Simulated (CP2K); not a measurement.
**SiCl3 (SMILES Cl[Si](Cl)Cl): UBLYP-D3(BJ)/DZVP-MOLOPT-SR-GTH (core potential)**

What is the vertical doublet–quartet gap of SiCl3 at UBLYP-D3(BJ)/DZVP-MOLOPT-SR-GTH (core potential)? 

The results are computed with CP2K 2026.2.

## Step 1: Starting point

SiCl3: 4 atoms, total charge 0, spin state doublet. As SMILES, `Cl[Si](Cl)Cl`. The shape is that of a PBE0-D4/def2-TZVP optimisation.

Bond lengths: Cl1–Si2 2.043 Å, Si2–Cl3 2.043 Å, Si2–Cl4 2.043 Å. Angles: Cl1–Si2–Cl3 109.4°, Cl1–Si2–Cl4 109.4°, Cl3–Si2–Cl4 109.5°.

## Step 2: The energy at UBLYP-D3(BJ)/DZVP-MOLOPT-SR-GTH (core potential)

job.inp reads:

```
&GLOBAL
 PROJECT_NAME job
 RUN_TYPE ENERGY
 PRINT_LEVEL MEDIUM
&END

&FORCE_EVAL
 METHOD Quickstep
 &DFT
  BASIS_SET_FILE_NAME BASIS_MOLOPT
  POTENTIAL_FILE_NAME GTH_POTENTIALS
  CHARGE 0
  MULTIPLICITY 2
  UKS T
  &QS
   METHOD GPW
   EPS_DEFAULT 1.0E-10
  &END
  &MGRID
   CUTOFF 400
   REL_CUTOFF 50
   NGRIDS 4
  &END
  &POISSON
   PERIODIC NONE
   POISSON_SOLVER MULTIPOLE
  &END
  &SCF
   SCF_GUESS ATOMIC
   EPS_SCF 1.0E-05
   MAX_SCF 40
   &OT ON
    MINIMIZER DIIS
    PRECONDITIONER FULL_ALL
   &END
   &OUTER_SCF
    EPS_SCF 1.0E-05
    MAX_SCF 2
   &END
  &END
  ! exchange and correlation
  &XC
   &XC_FUNCTIONAL BLYP
   &END
   &VDW_POTENTIAL
    POTENTIAL_TYPE PAIR_POTENTIAL
    &PAIR_POTENTIAL
     TYPE DFTD3(BJ)
     PARAMETER_FILE_NAME dftd3.dat
     REFERENCE_FUNCTIONAL BLYP
     R_CUTOFF 15
    &END
   &END
  &END
  &PRINT
   &MOMENTS
    PERIODIC F
    REFERENCE COM
    MAX_MOMENT 1
   &END
   &MO_CUBES
    NLUMO 2
    NHOMO -1
    WRITE_CUBE F
   &END
   &HIRSHFELD OFF
   &END
  &END
 &END
 &SUBSYS
  ! box in angstrom
  &CELL
   ABC [angstrom] 10.2 9 9.6
   PERIODIC NONE
  &END
  &COORD
   Cl    -1.524800    -0.591600     1.030100
   Si     0.116100     0.389400     0.310600
   Cl     1.694700    -0.903800     0.219000
   Cl    -0.286000     1.105900    -1.559700
  &END
  &TOPOLOGY
   &CENTER_COORDINATES
   &END
  &END
  &KIND Cl
   BASIS_SET DZVP-MOLOPT-SR-GTH-q7
   POTENTIAL GTH-BLYP-q7
  &END
  &KIND Si
   BASIS_SET DZVP-MOLOPT-SR-GTH-q4
   POTENTIAL GTH-BLYP-q4
  &END
 &END
&END
```

Started as:

```
OMP_NUM_THREADS=1 cp2k.psmp job.inp > job.out
```

The log of the run:

```text
CP2K| version string:                                       CP2K version 2026.2
 CP2K| Input file name                                                   job.inp

 GLOBAL| Basis set file name                                        BASIS_MOLOPT
 GLOBAL| Potential file name                                      GTH_POTENTIALS
 GLOBAL| Coordinate file name                                      __STD_INPUT__
 GLOBAL| Method name                                                        CP2K
 GLOBAL| Project name                                                        job
 GLOBAL| Run type                                                         ENERGY
 GLOBAL| FFT library                                                       FFTW3
 GLOBAL| Diagonalization library                                       ScaLAPACK
 GLOBAL| Global print level                                               MEDIUM
 GLOBAL| Total number of message passing processes                             1
 GLOBAL| Number of threads for this process                                    1
 GLOBAL| CPU model name                     Intel(R) Xeon(R) Processor @ 2.70GHz

 CELL| Volume [angstrom^3]:                                           881.280000
 CELL| Vector a [angstrom]:      10.200     0.000     0.000   |a| =    10.200000
 CELL| Vector b [angstrom]:       0.000     9.000     0.000   |b| =     9.000000
 CELL| Vector c [angstrom]:       0.000     0.000     9.600   |c| =     9.600000
 CELL| Angle (b,c), alpha [degree]:                                    90.000000
 CELL| Angle (a,c), beta  [degree]:                                    90.000000
 CELL| Angle (a,b), gamma [degree]:                                    90.000000
 CELL| Numerically orthorhombic:                                             YES
 CELL| Periodicity                                                          NONE

 GENERATE|  Preliminary Number of Bonds generated:                             0
 GENERATE|  Achieved consistency in connectivity generation.

 PW_GRID| Information for grid number                                          1
 PW_GRID| Cutoff [a.u.]                                                     30.6
 PW_GRID| spherical cutoff:                                                   NO
 PW_GRID|   Bounds   1              0      49                Points:          50
 PW_GRID|   Bounds   2              0      49                Points:          50
 PW_GRID|   Bounds   3              0      49                Points:          50
 PW_GRID| Volume element (a.u.^3)  0.4758E-01     Volume (a.u.^3)      5947.1723
 PW_GRID| Grid span                                                    HALFSPACE

 DFT| Spin unrestricted (spin-polarized) Kohn-Sham calculation               UKS
 DFT| Multiplicity                                                             2
 DFT| Number of spin states                                                    2
 DFT| Charge                                                                   0
 DFT| Self-interaction correction (SIC)                                       NO
 DFT| Cutoffs: density                                              1.000000E-10
 DFT|          gradient                                             1.000000E-10
 DFT|          tau                                                  1.000000E-10
 DFT|          cutoff_smoothing_range                               0.000000E+00
 DFT| XC density smoothing                                                  NONE
 DFT| XC derivatives                                                          PW

 FUNCTIONAL| BECKE88:
 FUNCTIONAL| LYP:

 vdW POTENTIAL|                                                   Pair Potential
 vdW POTENTIAL|          DFT-D3 (Version 3.1)
 vdW POTENTIAL|          Potential Form: S. Grimme et al, JCP 132: 154104 (2010)
 vdW POTENTIAL|          BJ Damping: S. Grimme et al, JCC 32: 1456 (2011)
 vdW POTENTIAL|          Cutoff Radius [Bohr]:                             28.35
 vdW POTENTIAL|          s6 Scaling Factor:                               1.0000
 vdW POTENTIAL|          a1 Damping Factor:                               0.4298
 vdW POTENTIAL|          s8 Scaling Factor:                               2.6996
 vdW POTENTIAL|          a2 Damping Factor:                               4.2359
 vdW POTENTIAL|          Cutoff for CN calculation:                   0.1000E-05

 QS| Method:                                                                 GPW
 QS| Density plane wave grid type                        NON-SPHERICAL FULLSPACE
 QS| Number of grid levels:                                                    4
 QS| Density cutoff [a.u.]:                                                200.0
 QS| Multi grid cutoff [a.u.]: 1) grid level                               200.0
 QS|                           2) grid level                                66.7
 QS|                           3) grid level                                22.2
 QS|                           4) grid level                                 7.4
 QS| Grid level progression factor:                                          3.0
 QS| Relative density cutoff [a.u.]:                                        25.0
 QS| Interaction thresholds: eps_pgf_orb:                                1.0E-05
 QS|                         eps_filter_matrix:                          0.0E+00
 QS|                         eps_core_charge:                            1.0E-12
 QS|                         eps_rho_gspace:                             1.0E-10
 QS|                         eps_rho_rspace:                             1.0E-10
 QS|                         eps_gvg_rspace:                             1.0E-05
[... 147 lines left out ...]
  Step     Update method      Time    Convergence         Total energy    Change
[... 1 line left out ...]
  Decoupling Energy:                                               0.0003459708
[... 1 line left out ...]
  Decoupling Energy:                                               0.0013674176
[... 1 line left out ...]
  Decoupling Energy:                                               0.0004886984
[... 1 line left out ...]
  Decoupling Energy:                                               0.0002548527
[... 1 line left out ...]
  Decoupling Energy:                                               0.0002674487
[... 1 line left out ...]
  Decoupling Energy:                                               0.0002044675
[... 1 line left out ...]
  Decoupling Energy:                                               0.0002182144
[... 1 line left out ...]
  Decoupling Energy:                                               0.0002188041
[... 1 line left out ...]
  Decoupling Energy:                                               0.0002118546
[... 1 line left out ...]
  Decoupling Energy:                                               0.0002203014
[... 1 line left out ...]
  Decoupling Energy:                                               0.0002169363
[... 1 line left out ...]
  Decoupling Energy:                                               0.0002179192
[... 1 line left out ...]
  Decoupling Energy:                                               0.0002175020
[... 1 line left out ...]
  Decoupling Energy:                                               0.0002177837
    14 OT DIIS     0.15E+00    7.8     0.00004831       -48.7973857986 -3.07E-06
  Decoupling Energy:                                               0.0002178364
    15 OT DIIS     0.15E+00    6.8     0.00002713       -48.7973865271 -7.29E-07
  Decoupling Energy:                                               0.0002177786
    16 OT DIIS     0.15E+00    8.2     0.00001679       -48.7973867373 -2.10E-07
  Decoupling Energy:                                               0.0002178670
    17 OT DIIS     0.15E+00    7.2     0.00000918       -48.7973868162 -7.89E-08

  *** SCF run converged in    17 steps ***

  Electronic density on regular grids:        -25.0000000000        0.0000000000
  Core density on regular grids:               24.9999999975       -0.0000000025
  Total charge density on r-space grids:       -0.0000000025
  Total charge density g-space grids:          -0.0000000025

  Overlap energy of the core charge distribution:               0.00000000299330
  Self energy of the core charge distribution:               -111.39929582023881
  Core Hamiltonian energy:                                     25.54602926531111
  Hartree energy:                                              46.89202258028059
  Exchange-correlation energy:                                 -9.82209858385584
  Dispersion energy:                                           -0.01404426070334

  Total energy:                                               -48.79738681621301

  outer SCF iter =    1 RMS gradient =   0.92E-05 energy =        -48.7973868162
  outer SCF loop converged in   1 iterations or   17 steps

  Integrated spin density:                                          1.0000000000
  Integrated absolute spin density:                                 1.0450393346
  Ideal and single determinant S**2 :                    0.750000       0.752091

 !-----------------------------------------------------------------------------!
                     Mulliken Population Analysis

 #  Atom  Element  Kind  Atomic population (alpha,beta) Net charge  Spin moment
       1     Cl       1         3.590221     3.492601    -0.082822     0.097620
       2     Si       2         2.230032     1.523185     0.246783     0.706847
       3     Cl       1         3.589935     3.492211    -0.082146     0.097725
       4     Cl       1         3.589812     3.492004    -0.081815     0.097808
 # Total charge and spin       13.000000    12.000000    -0.000000     1.000000

 !-----------------------------------------------------------------------------!

 ELECTRIC/MAGNETIC MOMENTS
  Reference Point [Bohr]              9.46504817      8.27243617      9.53892037
  Charges
    Electronic=    -25.00000000    Core=    25.00000000    Total=    -0.00000000
  Dipoles are based on the traditional operator.
  Dipole moment [Debye]
    X=  0.1198146E+00 Y=  0.3899188E+00 Z=  0.2955700E+00  Total=      0.5037398

  Eigenvalues of the occupied subspace spin            1
 ---------------------------------------------
      -0.79558921     -0.76411827     -0.76395675     -0.48495515
      -0.38702103     -0.38692299     -0.34391640     -0.31533948
      -0.31522225     -0.29585894     -0.29572762     -0.28123751
      -0.20447084
 Fermi Energy [eV] :   -5.563934

  Eigenvalues of the occupied subspace spin            2
 ---------------------------------------------
      -0.79084567     -0.75948984     -0.75932483     -0.47403940
      -0.38154122     -0.38144665     -0.33333401     -0.31228573
      -0.31215977     -0.29292407     -0.29277778     -0.27947269
 Fermi Energy [eV] :   -7.604839

  Using OT eigensolver for additional unoccupied orbitals spin            1
  Lowest Eigenvalues of the unoccupied subspace spin            1
 -----------------------------------------------------
 OT| Eigensolver reached convergence in 133 iterations
      -0.02622689     -0.01205107

  Using OT eigensolver for additional unoccupied orbitals spin            2
  Lowest Eigenvalues of the unoccupied subspace spin            2
 -----------------------------------------------------
 OT| Eigensolver reached convergence in 137 iterations
      -0.14201966     -0.02336514

 HOMO - LUMO gap [eV] :    4.850264
 HOMO - LUMO gap [eV] :    3.740287

 ENERGY| Total FORCE_EVAL ( QS ) energy [hartree]            -48.797386816213006

 MEMORY| Estimated peak process memory [MiB]                                1061

 -------------------------------------------------------------------------------
 ----                             MULTIGRID INFO                            ----
 -------------------------------------------------------------------------------
 count for grid        1:           1233          cutoff [a.u.]          200.00
 count for grid        2:           3234          cutoff [a.u.]           66.67
 count for grid        3:           1877          cutoff [a.u.]           22.22
 count for grid        4:            364          cutoff [a.u.]            7.41
 total gridlevel count  :           6708

 -------------------------------------------------------------------------------
 -                                                                             -
 -                                T I M I N G                                  -
 -                                                                             -
 -------------------------------------------------------------------------------
 SUBROUTINE                       CALLS  ASD         SELF TIME        TOTAL TIME
                                MAXIMUM       AVERAGE  MAXIMUM  AVERAGE  MAXIMUM
 CP2K                                 1  1.0    0.115    0.115  121.852  121.852
 qs_energies                          1  2.0    0.000    0.000  120.561  120.561
 scf_env_do_scf                       1  3.0    0.000    0.000  114.753  114.753
 scf_env_do_scf_inner_loop           17  4.0    0.006    0.006  107.354  107.354
 qs_ks_update_qs_env                 18  5.0    0.001    0.001   96.199   96.199
 rebuild_ks_matrix                   17  6.0    0.000    0.000   96.195   96.195
 qs_ks_build_kohn_sham_matrix        17  7.0    0.008    0.008   96.195   96.195
 qs_vxc_create                       17  8.0    0.001    0.001   75.458   75.458
 xc_vxc_pw_create                    17  9.0    2.038    2.038   75.456   75.456
 fft_wrap_pw1pw2                    572 10.3    0.040    0.040   74.571   74.571
 fft_wrap_pw1pw2_200                362 11.9    1.564    1.564   72.350   72.350
 xc_pw_derive                       204 11.0    0.011    0.011   48.536   48.536
 xc_rho_set_and_dset_create          17 10.0    4.057    4.057   36.542   36.542
 xc_pw_divergence                    34 10.0    0.006    0.006   34.993   34.993
 fft3d_s                            573 12.3   33.113   33.113   33.180   33.180
 -------------------------------------------------------------------------------

 -------------------------------------------------------------------------------
```

Run time: 2.1 min. Hardware: 1 thread of Intel Xeon at 2.70GHz, shared host; peak memory 1 GiB.

[end of part 1 of 2]
